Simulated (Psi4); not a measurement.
# B2H4F2 (SMILES [BH2-]1[F+][BH2-][F+]1) at TPSSh/cc-pVDZ

Aim: the vertical ionisation energy of B2H4F2 at TPSSh/cc-pVDZ, from 2 runs. 

Program for the calculation: Psi4 1.11.

2 further runs of the same task are left out: 2 set aside as unsound or not needed. Runs told in other sessions of the task aren't counted.

## (1) The structure to begin with

B2H4F2 has 8 atoms, charge 0, and is taken as a singlet. As SMILES, `[BH2-]1[F+][BH2-][F+]1`. The shape is that of a PBE0-D4/def2-TZVP optimisation.

Bond lengths: B1–F2 1.538 Å, F2–B3 1.538 Å, B1–F4 1.538 Å, B3–F4 1.538 Å, B1–H5 1.190 Å, B1–H6 1.190 Å, B3–H7 1.190 Å, B3–H8 1.190 Å. Some angles: B1–F2–B3 91.9°, F2–B1–F4 88.1°, F2–B3–F4 88.1°, B1–F4–B3 91.9°, F2–B1–H5 110.0°, F2–B1–H6 110.0°, F4–B1–H5 110.0°, F4–B1–H6 110.0°, F2–B3–H7 110.0°, F2–B3–H8 110.0°.

## (2) The energy at TPSSh/cc-pVDZ

File job.inp:

```
memory 2200 mb

molecule geom {
  B     -0.488000     0.947300    -0.293800
  F      0.637300     0.536000     0.670600
  B      0.488000    -0.947200     0.293900
  F     -0.636800    -0.535900    -0.671100
  H     -0.036000     1.557300    -1.210300
  H     -1.440200     1.308400     0.322000
  H      1.440200    -1.309100    -0.321600
  H      0.035400    -1.556800     1.210300
  symmetry c1
}

set globals {
  basis                cc-pVDZ
  puream               true
  e_convergence        1e-09
  d_convergence        1e-08
  scf_type             pk
  dft_radial_points    99
  dft_spherical_points 590
}

result, w = energy('tpssh', return_wfn=True)
oeprop(w, 'MAYER_INDICES', 'QUADRUPOLE', 'WIBERG_LOWDIN_INDICES', title='TPSSH')
```

Run with:

```sh
$ psi4 -i job.inp -o job.out -n 1
```

job.out:

```text
[...]
  Running in c1 symmetry.
[...]
  Nuclear repulsion =  118.500675990828697
[...]
  Multiplicity = 1
[...]
  Nalpha       = 16
  Nbeta        = 16
[...]
    Number of basis functions: 76
[...]
   @RKS iter   1:  -251.82258213311459   -5.40673e-01   3.65948e-03 DIIS/ADIIS
[...]
   @RKS iter  10:  -251.86969001007077   -2.10321e-12   6.04426e-10 DIIS
[...]
    Orbital Energies [Eh]
    ---------------------
    Doubly Occupied:
       1A    -24.679416     2A    -24.679379     3A     -6.782202
       4A     -6.782175     5A     -1.268386     6A     -1.212938
       7A     -0.611225     8A     -0.593644     9A     -0.541972
      10A     -0.515708    11A     -0.445694    12A     -0.443639
      13A     -0.443194    14A     -0.388289    15A     -0.349046
      16A     -0.306667
[...]
  @RKS Final Energy:  -251.86969001007077
   => Energetics <=
    Nuclear Repulsion Energy =            118.5006759908286966
    One-Electron Energy =                -581.7002027883877417
    Two-Electron Energy =                 239.0206885686527301
    DFT Exchange-Correlation Energy =     -27.6908517811644685
    Empirical Dispersion Energy =           0.0000000000000000
    VV10 Nonlocal Energy =                  0.0000000000000000
    Total Energy =                       -251.8696900100707694
[...]
 Multipole Moments:
 ------------------------------------------------------------------------------------
     Multipole            Electronic (a.u.)      Nuclear  (a.u.)        Total (a.u.)
 ------------------------------------------------------------------------------------
 L = 1.  Multiply by 2.5417464519 to convert [e a0] to [Debye]
 Dipole X            :          0.0010240           -0.0010280           -0.0000040
 Dipole Y            :          0.0006097           -0.0003753            0.0002345
 Dipole Z            :         -0.0006063            0.0007458            0.0001395
 Magnitude           :                                                    0.0002729
 L = 2.  Multiply by 1.3450342976 to convert [e a0^2] to [Debye ang]
 Quadrupole XX       :        -67.7690424           49.4140044          -18.3550380
 Quadrupole XY       :          8.6226044           -8.4198277            0.2027767
[...]
```

It took 24 s on 1 thread of Intel Xeon 6975P-C (Granite Rapids), shared host; peak memory 1.4 GiB.

## (3) The doublet cation: energy and gradient at UTPSSh/cc-pVDZ

File job.json:

```json
{
  "schema_name": "qcschema_input",
  "schema_version": 1,
  "molecule": {
    "schema_name": "qcschema_molecule",
    "schema_version": 2,
    "symbols": ["B", "F", "B", "F", "H", "H", "H", "H"],
    "geometry": [-0.92218635, 1.79013756, -0.55520154, 1.20432246, 1.0128932, 1.26725034, 0.92218635, -1.78994859, 0.55539051, -1.2033776, -1.01270423, -1.2681952, -0.06803014, 2.94287049, -2.28713553, -2.72158356, 2.47251766, 0.60849181, 2.72158356, -2.47384047, -0.60773592, 0.0668963, -2.94192563, 2.28713553],
    "molecular_charge": 1,
    "molecular_multiplicity": 2,
    "fix_symmetry": "c1",
    "fix_com": true,
    "fix_orientation": true
  },
  "driver": "gradient",
  "model": {
    "method": "tpssh",
    "basis": "cc-pVDZ"
  },
  "keywords": {
    "reference": "uks",
    "puream": true,
    "e_convergence": 1e-09,
    "d_convergence": 1e-08,
    "scf_type": "pk",
    "dft_radial_points": 99,
    "dft_spherical_points": 590,
    "maxiter": 100
  }
}
```

Run with:

```sh
$ psi4 --qcschema job.json -n 1 --memory 2200MB
```

stdout:

```text
[...]
  Running in c1 symmetry.
[...]
  Nuclear repulsion =  118.500675984207220
[...]
  Multiplicity = 2
[...]
  Nalpha       = 16
  Nbeta        = 15
[...]
    Number of basis functions: 76
[...]
   @UKS iter   1:  -251.43128351928829   -1.49374e-01   2.18266e-03 ADIIS/DIIS
[...]
   @UKS iter  12:  -251.45389133433747   -5.65592e-12   6.21505e-09 DIIS
[...]
   @S^2 Observed:                7.535845648E-01
[...]
    Orbital Energies [Eh]
    ---------------------
    Alpha Occupied:
       1A    -24.966585     2A    -24.966563     3A     -7.059654
       4A     -7.059623     5A     -1.546193     6A     -1.490200
       7A     -0.883739     8A     -0.862655     9A     -0.811995
      10A     -0.795678    11A     -0.725865    12A     -0.717120
      13A     -0.713369    14A     -0.662821    15A     -0.631772
      16A     -0.590259
    Alpha Virtual:
      17A     -0.244723    18A     -0.169803    19A     -0.160688
      20A     -0.117709    21A     -0.079257    22A     -0.054604
      23A     -0.040130    24A     -0.018508    25A      0.008483
[...]
  @UKS Final Energy:  -251.45389133433747
   => Energetics <=
    Nuclear Repulsion Energy =            118.5006759842072199
    One-Electron Energy =                -573.0221939065122569
    Two-Electron Energy =                 230.3907442861891184
    DFT Exchange-Correlation Energy =     -27.3231176982215196
    Empirical Dispersion Energy =           0.0000000000000000
    VV10 Nonlocal Energy =                  0.0000000000000000
    Total Energy =                       -251.4538913343374702
  UHF NO Occupations:
  HONO-2 :   14  A 1.9994015
  HONO-1 :   15  A 1.9993701
[...]
 Multipole Moments:
 ------------------------------------------------------------------------------------
     Multipole            Electronic (a.u.)      Nuclear  (a.u.)        Total (a.u.)
 ------------------------------------------------------------------------------------
 L = 1.  Multiply by 2.5417464519 to convert [e a0] to [Debye]
 Dipole X            :         -0.0073031            0.0073699            0.0000668
 Dipole Y            :         -0.0023496            0.0022676           -0.0000820
 Dipole Z            :          0.0070455           -0.0068030            0.0002425
 Magnitude           :                                                    0.0002646
[...]
  -Total Gradient:
     Atom            X                  Y                   Z
    ------   -----------------  -----------------  -----------------
       1       -0.009956698179     0.019260059119    -0.005929609342
       2        0.003764598090     0.003127743535     0.003918084410
       3        0.009892117350    -0.019265821101     0.006052760008
       4       -0.003739671569    -0.003126585373    -0.003974379043
       5       -0.001812489974    -0.013025221476     0.012116108432
       6        0.013811436366    -0.010263820956    -0.004926807615
       7       -0.013786584728     0.010259550749     0.004893960577
       8        0.001827134169     0.013034060287    -0.012149933432
[...]
```

The result, in JSON:

```text
{
 "driver": "gradient",
 "model": {
  "method": "tpssh",
  "basis": "cc-pVDZ"
 },
 "success": true,
 "return_result": [-0.009956698179282568, 0.01926005911945674, -0.005929609342039753, 0.003764598090111898, 0.003127743535225283, 0.0039180844095243195, 0.00989211734969836, -0.01926582110147368, 0.006052760008046842, -0.0037396715685285853, -0.0031265853728919685, -0.003974379043467952, -0.001812489973956763, -0.013025221475587379, 0.012116108432074613, 0.01381143636614754, -0.010263820955814712, -0.004926807615183729, -0.013786584728462337, 0.010259550748883663, 0.00489396057734863, 0.00182713416872185, 0.01303406028680161, -0.012149933432205828],
 "properties": {
  "calcinfo_nbasis": 76,
  "calcinfo_nmo": 76,
  "calcinfo_nalpha": 16,
  "calcinfo_nbeta": 15,
  "calcinfo_natom": 8,
  "nuclear_repulsion_energy": 118.50067598420722,
  "return_energy": -251.45389133433747,
  "return_gradient": [-0.009956698179282568, 0.01926005911945674, -0.005929609342039753, 0.003764598090111898, 0.003127743535225283, 0.0039180844095243195, 0.00989211734969836, -0.01926582110147368, 0.006052760008046842, -0.0037396715685285853, -0.0031265853728919685, -0.003974379043467952, -0.001812489973956763, -0.013025221475587379, 0.012116108432074613, 0.01381143636614754, -0.010263820955814712, -0.004926807615183729, -0.013786584728462337, 0.010259550748883663, 0.00489396057734863, 0.00182713416872185, 0.01303406028680161, -0.012149933432205828],
  "scf_one_electron_energy": -573.0221939065123,
  "scf_two_electron_energy": 230.39074428618912,
  "scf_xc_energy": -27.32311769822152,
  "scf_dipole_moment": [6.683982131515387e-05, -8.200706912298017e-05, 0.00024254129846590367],
  "scf_total_energy": -251.45389133433747,
  "scf_total_gradient": [-0.009956698179282568, 0.01926005911945674, -0.005929609342039753, 0.003764598090111898, 0.003127743535225283, 0.0039180844095243195, 0.00989211734969836, -0.01926582110147368, 0.006052760008046842, -0.0037396715685285853, -0.0031265853728919685, -0.003974379043467952, -0.001812489973956763, -0.013025221475587379, 0.012116108432074613, 0.01381143636614754, -0.010263820955814712, -0.004926807615183729, -0.013786584728462337, 0.010259550748883663, 0.00489396057734863, 0.00182713416872185, 0.01303406028680161, -0.012149933432205828],
  "scf_iterations": 12
 }
}
```

It took 47 s on 1 thread of Intel Xeon 6975P-C (Granite Rapids), shared host; peak memory 1.5 GiB.

## (4) Results

At TPSSh/cc-pVDZ:

```
                                          quantity          value
                      singlet B2H4F2: total energy  -251.86969 Eh
                     singlet B2H4F2: dipole moment         0.00 D
                       singlet B2H4F2: HOMO energy       -8.34 eV
                       singlet B2H4F2: LUMO energy       -0.04 eV
                     singlet B2H4F2: HOMO–LUMO gap        8.31 eV
                      doublet cation: total energy  -251.45389 Eh
doublet cation: HOMO energy (highest over α and β)      -15.97 eV
 doublet cation: LUMO energy (lowest over α and β)      -14.30 eV
                              doublet cation: ⟨S²⟩          0.754
          doublet cation: largest force on an atom     1.156 eV/Å
vertical ionisation energy (to the doublet cation)      11.314 eV
```

What this shows: The vertical ionisation energy comes to 11.31 eV (1092 kJ/mol). −ε(HOMO) before ionisation, 8.34 eV, is 2.97 eV below this ionisation energy.
